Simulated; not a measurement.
**Hf2Ge: what a guessed cell relaxes into**

Aim: relax a trial structure of Hf2Ge and see where it ends.

Program: an electronic-structure code. Level of theory: DFT PBE, scalar-relativistic, plane waves, PAW. These are calculated values, not measurements.

1 further run of the same task is left out (it didn't finish).

### 1 The starting structure

It takes space group P6/mmm (No. 191, hexagonal). The conventional cell has a = 3.785 Å, b = 3.785 Å, c = 3.822 Å, α = 90.00°, β = 90.00°, γ = 120.00°. Hf (site symmetry -6m2) is surrounded by 3 Hf at 2.18 Å. Ge (site symmetry 6/mmm) is surrounded by 12 Hf at 2.90 Å.

Coordinates:

```
CELL_PARAMETERS angstrom
3.78451 0.00000 0.00000
-1.89226 3.27748 0.00000
0.00000 0.00000 3.82210
ATOMIC_POSITIONS crystal
Hf 0.33333 0.66667 0.50000
Hf 0.66667 0.33333 0.50000
Ge 0.00000 0.00000 0.00000
```

A structure generator made this guess: species swapped into a database cell of B2W (P6/mmm, No. 191), with Hf on the B sites and Ge on the W sites. Lengths come from tabulated atomic sizes and are only a guess.

### 2 The guess as it stands, on a coarse mesh

input.yaml

```yaml
crystal:
  lattice:
    - [3.78451217, 0.0, 0.0]
    - [-1.89225608, 3.27748368, 0.0]
    - [0.0, 0.0, 3.82210482]
  atoms:
    - { symbol: Hf, position: [0.33333333, 0.66666667, 0.5] }
    - { symbol: Hf, position: [0.66666667, 0.33333333, 0.5] }
    - { symbol: Ge, position: [0.0, 0.0, 0.0] }
basis:
  ecutwfc: 420
kpoints:
  mp_grid: { grid: [6, 6, 4] }
hamiltonian:
  xc: pbe
scf:
  occupations: { method: gaussian, width: 0.1 }
  lower_state_search: "off"
output:
  forces: true
  stress: true
  eigenvalues: true
```

Run with:

```bash
$ dft run input.yaml --threads 1 --pin off --max-ram 2560MiB --backend cpu --events-out ev --progress --plain --runs-dir out
```

Log, cut to the lines that bear on the results:

```text
Warning: RAYON_NUM_THREADS=1 ignored (pool sized by the plan → 1); use --threads N
[...]
Pseudopotentials: kind: paw
Pseudopotential: Hf, paw, valence charge 26, recommended cutoff 420 eV (normal), Hf.paw
Pseudopotential: Ge, paw, valence charge 14, recommended cutoff 420 eV (normal), Ge.paw
Functional definition: PBE
[...]
Crystal: 3 atoms, lattice volume = 47.408 Å³
Basis set: ecut = 420 eV, 913 PW (Γ), exchange–correlation on 54×54×54 points (8 copies of the dense FFT grid, shifted against one another)
Bands: 40, of which v1, the nominal top of the filled ones, is band 33 counted from 1 (32 counted from 0)
Symmetry: 24 space group operations
Space group: P6/mmm (ITA 191), of the structure as read, at distance tolerance 3.6e-5 Å
[...]
SCF iter   9: F=-35729.577457 eV  HF=-35729.577457 eV  |F-HF|=1.89e-10  |Δ(HF+E_count)|=   1.92e-7  Δρ=2.25e-6  dr2=2.39e-9  ethr=1.52e-10  ⟨swp⟩=9.6  Hψ=4194  notcnv=0
[...]
SCF converged after 9 iterations
Free energy (F): -35729.577457 eV
[...]
E sigma→0 (E₀):  -35729.572425 eV
Entropy (-TS):   -0.010064 eV (-3.355 meV/atom)
Fermi energy:    23.420004 eV
[...]
--- Forces (eV/Å), atoms counted from 1 ---
  atom   1  Hf     0.00000000     0.00000000    -0.00000000
  atom   2  Hf     0.00000000    -0.00000000     0.00000000
  atom   3  Ge    -0.00000000     0.00000000     0.00000000
[...]
--- Stress (GPa, compression-positive) ---
      104.809211       0.000000      -0.000000
        0.000000     104.809211      -0.000000
       -0.000000      -0.000000      -6.258451
  P = ⅓ Tr σ = 67.7867 GPa (677.867 kbar)
--- Band table (eV; the first three rows and the last of 21) ---
[...]
```

Wall time 6.1 s (1 thread of AMD EPYC (Zen 3), shared host); peak memory 0.36 GiB.

The probe gives pressure 67.8 GPa, largest force 0.00 eV/Å, gap on this mesh none (metal). A cheap, loose relaxation comes first.

[end of part 1 of 3]
